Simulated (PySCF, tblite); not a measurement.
**CH₁₁GeN₂Si₂ radical, a cluster model of a defect (Si site with back bonds N[SiH3], C, [GeH3]): infrared bands and EPR parameters**

Aim: the infrared bands and EPR parameters of `C[Si]([NH])([GeH3])N[SiH3]`. It is drawn as: nitrogen radical.

Programs: tblite 0.8.0 and PySCF 2.14.0. All values are calculated, for the isolated system unless a continuum is named. Atoms count from 0, parts from 1.

### Step 1. The system as given

17 atoms, charge 0, multiplicity 2; geometry: distance geometry start.

### Step 2. Geometry optimisation with GFN2-xTB

What the job is given:

```
{"job": {"kind": "relax", "xc": "GFN2-xTB", "basis": "xTB"}, "charge": 0, "multiplicity": 2}
Si     0.801587    -1.003907     0.108486
N      0.747611     0.108269    -1.358659
Si    -0.496997     1.427602    -1.300447
C      0.763127    -2.744742    -0.456464
Ge     2.716884    -0.601978     1.325492
N     -0.655944    -0.680418     1.153288
H      1.667603     0.363122    -1.718415
H     -1.667431     0.995215    -1.995143
H      0.022459     2.611305    -1.904020
H     -0.843390     1.717803     0.039766
H     -0.238944    -3.047996    -0.623395
H      1.289072    -2.828631    -1.355261
H      1.211512    -3.354109     0.267134
H      3.049780     0.842943     1.304890
H      2.526131    -1.084425     2.758298
H      3.863077    -1.378839     0.723633
H     -0.685495     0.027152     1.892342
```

Method: GFN2-xTB geometry optimisation, gas phase.

Launch:

```
$ OMP_NUM_THREADS=1 python cluster_run.py task.json out
```

One launch serves the whole session: the jobs run in the order shown.

What it wrote:

```text
step      E/eV     max force
  0    -514.81482    4.918
  1    -515.36502    2.859
  2    -515.51990    3.678
  3    -515.62626    1.107
  4    -515.65902    0.718
  5    -515.76444    1.581
  6    -515.82109    1.501
  7    -515.87582    0.814
  8    -515.90638    0.501
  9    -515.92971    0.473
 10    -515.95179    0.445
 11    -515.96750    0.290
 12    -515.97925    0.228
 13    -515.99015    0.256
 14    -515.99863    0.443
 15    -516.00771    0.283
 16    -516.01631    0.211
 17    -516.02379    0.192
 18    -516.02892    0.180
 19    -516.03414    0.294
 20    -516.03903    0.137
 21    -516.04467    0.160
 22    -516.04869    0.147
 23    -516.05199    0.151
 24    -516.05475    0.181
 25    -516.05885    0.160
 26    -516.06240    0.168
 27    -516.06619    0.137
 28    -516.06957    0.143
 29    -516.07251    0.176
 30    -516.07527    0.157
 31    -516.07809    0.163
 32    -516.08042    0.159
 33    -516.08200    0.101
 34    -516.08321    0.107
 35    -516.08415    0.074
 36    -516.08497    0.094
 37    -516.08583    0.086
 38    -516.08664    0.062
 39    -516.08739    0.073
 40    -516.08813    0.074
 41    -516.08892    0.066
 42    -516.08960    0.056
 43    -516.09013    0.050
 44    -516.09055    0.049
 45    -516.09100    0.056
 46    -516.09157    0.061
 47    -516.09221    0.062
 48    -516.09271    0.053
 49    -516.09303    0.041
 50    -516.09330    0.042
 51    -516.09364    0.042
 52    -516.09408    0.057
 53    -516.09451    0.066
 54    -516.09485    0.044
 55    -516.09509    0.042
 56    -516.09529    0.038
 57    -516.09552    0.049
 58    -516.09581    0.059
 59    -516.09612    0.050
 60    -516.09646    0.044
 61    -516.09689    0.061
 62    -516.09748    0.093
 63    -516.09824    0.101
 64    -516.09898    0.075
 65    -516.09952    0.045
 66    -516.09980    0.036
 67    -516.10000    0.038
 68    -516.10026    0.049
 69    -516.10065    0.070
 70    -516.10118    0.087
 71    -516.10172    0.076
 72    -516.10209    0.046
 73    -516.10235    0.049
 74    -516.10258    0.059
 75    -516.10297    0.082
 76    -516.10341    0.078
 77    -516.10376    0.042
 78    -516.10401    0.037
 79    -516.10428    0.048
 80    -516.10471    0.078
 81    -516.10534    0.086
 82    -516.10600    0.077
 83    -516.10646    0.060
 84    -516.10677    0.075
 85    -516.10722    0.120
 86    -516.10777    0.102
 87    -516.10890    0.057
 88    -516.10917    0.059
 89    -516.10965    0.070
 90    -516.11030    0.040
 91    -516.11075    0.070
 92    -516.11109    0.075
 93    -516.11149    0.082
 94    -516.11188    0.040
 95    -516.11216    0.048
 96    -516.11258    0.073
 97    -516.11306    0.079
 98    -516.11348    0.064
 99    -516.11393    0.050
100    -516.11440    0.055
101    -516.11482    0.053
102    -516.11516    0.077
103    -516.11544    0.060
104    -516.11580    0.056
105    -516.11619    0.044
106    -516.11658    0.046
107    -516.11694    0.061
108    -516.11744    0.066
109    -516.11800    0.063
110    -516.11871    0.067
111    -516.11935    0.081
112    -516.11967    0.086
113    -516.12030    0.104
114    -516.12079    0.065
115    -516.12160    0.073
116    -516.12267    0.096
117    -516.12356    0.077
118    -516.12477    0.051
119    -516.12546    0.067
120    -516.12617    0.067
121    -516.12684    0.069
122    -516.12733    0.084
123    -516.12771    0.048
124    -516.12794    0.033
125    -516.12818    0.034
126    -516.12832    0.036
127    -516.12850    0.028
128    -516.12860    0.018
129    -516.12866    0.020
130    -516.12875    0.026
131    -516.12889    0.036
132    -516.12911    0.039
133    -516.12938    0.035
134    -516.12964    0.036
135    -516.12983    0.033
136    -516.12998    0.028
137    -516.13010    0.022
138    -516.13021    0.027
139    -516.13031    0.025
140    -516.13043    0.033
141    -516.13057    0.030
142    -516.13070    0.028
143    -516.13079    0.024
144    -516.13086    0.025
145    -516.13093    0.019
146    -516.13102    0.020
147    -516.13112    0.025
148    -516.13125    0.039
149    -516.13141    0.043
150    -516.13160    0.035
151    -516.13182    0.043
152    -516.13203    0.039
153    -516.13222    0.048
154    -516.13239    0.034
155    -516.13256    0.032
156    -516.13273    0.023
157    -516.13288    0.034
158    -516.13301    0.037
159    -516.13315    0.049
160    -516.13333    0.045
161    -516.13353    0.036
162    -516.13375    0.035
163    -516.13393    0.038
164    -516.13406    0.040
165    -516.13417    0.030
166    -516.13431    0.027
167    -516.13446    0.027
168    -516.13460    0.030
169    -516.13473    0.026
170    -516.13486    0.043
171    -516.13498    0.025
172    -516.13510    0.022
173    -516.13520    0.024
174    -516.13529    0.025
175    -516.13536    0.017
176    -516.13541    0.015
177    -516.13545    0.016
178    -516.13551    0.021
179    -516.13559    0.023
180    -516.13566    0.024
181    -516.13573    0.024
182    -516.13577    0.019
183    -516.13581    0.019
184    -516.13585    0.017
185    -516.13589    0.015
186    -516.13593    0.018
187    -516.13598    0.018
188    -516.13604    0.020
189    -516.13610    0.018
190    -516.13616    0.019
191    -516.13623    0.020
192    -516.13630    0.020
193    -516.13635    0.018
194    -516.13638    0.014
195    -516.13642    0.017
196    -516.13647    0.024
197    -516.13653    0.027
198    -516.13660    0.023
199    -516.13665    0.019
200    -516.13668    0.015
201    -516.13668    0.015
202    -516.13721    0.012
203    -516.13736    0.024
204    -516.13756    0.033
205    -516.13787    0.022
206    -516.13790    0.054
207    -516.13818    0.028
208    -516.13838    0.012
209    -516.13827    0.054
210    -516.13852    0.007
```

Run time: 16 s. Hardware: 1 thread of Arm Neoverse N1, shared host.

Along the way:

```
step  energy from step 0 (eV)  largest force (eV/Å)
   0                   0.0000                4.9177
   8                  -1.0916                0.5015
  16                  -1.2015                0.2102
  24                  -1.2399                0.1817
  32                  -1.2656                0.1586
  40                  -1.2733                0.0739
  48                  -1.2779                0.0530
  56                  -1.2805                0.0375
  64                  -1.2842                0.0748
  72                  -1.2873                0.0461
  80                  -1.2899                0.0775
  88                  -1.2943                0.0593
  96                  -1.2978                0.0731
 104                  -1.3010                0.0563
 112                  -1.3048                0.0852
 120                  -1.3113                0.0673
 128                  -1.3138                0.0182
 136                  -1.3152                0.0277
 144                  -1.3160                0.0254
 152                  -1.3172                0.0382
 160                  -1.3185                0.0454
 168                  -1.3198                0.0298
 176                  -1.3206                0.0156
 184                  -1.3210                0.0164
 192                  -1.3215                0.0196
 200                  -1.3219                0.0149
 208                  -1.3236                0.0120
 210                  -1.3237                0.0073
```

Distances of close pairs at the start and the end, largest changes first:

```
   bond  before (Å)  after (Å)  change (Å)
 Si0–N5       1.822      1.646      -0.176
Si0–Ge4       2.305      2.435      +0.130
 Si0–N1       1.842      1.739      -0.102
 N1–Si2       1.815      1.727      -0.087
 Si0–C3       1.831      1.896      +0.066
 Si2–H9       1.414      1.465      +0.051
 C3–H11       1.045      1.086      +0.042
 Si2–H7       1.428      1.467      +0.039
```

### Step 3. Infrared spectrum: GFN2-xTB

What the job is given:

```
{"job": {"kind": "ir", "xc": "GFN2-xTB", "basis": "xTB"}, "charge": 0, "multiplicity": 2}
Si    -0.425714    -0.573688     0.237094
N     -0.415136     0.434783    -1.180162
Si    -0.910244     2.087752    -1.256021
C      0.049560    -2.327278    -0.306462
Ge     1.607570     0.137447     1.371834
N     -1.402616    -0.478527     1.559030
H     -0.218079    -0.016843    -2.058362
H     -2.370086     2.195041    -1.162191
H     -0.430473     2.591260    -2.543911
H     -0.285402     2.773693    -0.121702
H     -0.732996    -2.771376    -0.909823
H      0.976502    -2.333704    -0.872775
H      0.180735    -2.935804     0.579439
H      1.532703     1.483287     2.050876
H      2.064919    -0.818800     2.446500
H      2.809236     0.258682     0.448215
H     -2.030477     0.294075     1.718421
```

With the program's defaults for keys left out, this is: GFN2-xTB harmonic vibrations, gas phase.

What it wrote:

```text
mode    cm-1     km/mol
  1      25.3      0.50
  2      62.9      0.06
  3      66.3      0.16
  4      82.0      7.68
  5      97.3      0.79
  6     100.7      0.97
  7     121.3      7.39
  8     176.3      9.74
  9     177.1     13.81
 10     233.5     24.51
 11     258.4     21.06
 12     282.5     41.05
 13     306.8     14.20
 14     312.7     32.30
 15     344.3    103.68
 16     560.0     30.91
 17     571.9     47.45
 18     677.8    143.79
 19     734.2     24.17
 20     748.2    179.46
 21     759.0    703.60
 22     783.2    319.95
 23     798.2    103.49
 24     807.0     26.90
 25     810.1    246.41
 26     836.8     94.88
 27     843.1    186.59
 28     845.1    156.82
 29     950.4    215.00
 30    1148.5    116.57
 31    1162.7    299.01
 32    1338.1      0.86
 33    1473.4      0.06
 34    1486.8      1.47
 35    1783.7    110.09
 36    1921.8    496.54
 37    1961.6    557.24
 38    2218.1    393.71
 39    2233.6    183.85
 40    2251.0    324.68
 41    3024.0     21.00
 42    3061.7     21.54
 43    3073.9     18.48
 44    3446.4      1.58
 45    3470.5      0.33
```

Wall time 1.4 s (1 thread of Arm Neoverse N1, shared host); peak memory 0.18 GiB.

The strongest bands and the atoms that carry them:

```
cm⁻¹  km/mol                         atoms
 759   703.6    H8 34 %, H9 21 %, H14 10 %
 783   319.9    H16 33 %, H8 13 %, H7 13 %
1922   496.5  H15 37 %, H13 32 %, H14 30 %
1962   557.2            H14 50 %, H13 48 %
2218   393.7              H7 66 %, H9 28 %
2251   324.7                       H8 96 %
```

(Part 1 of 2 ends here.)
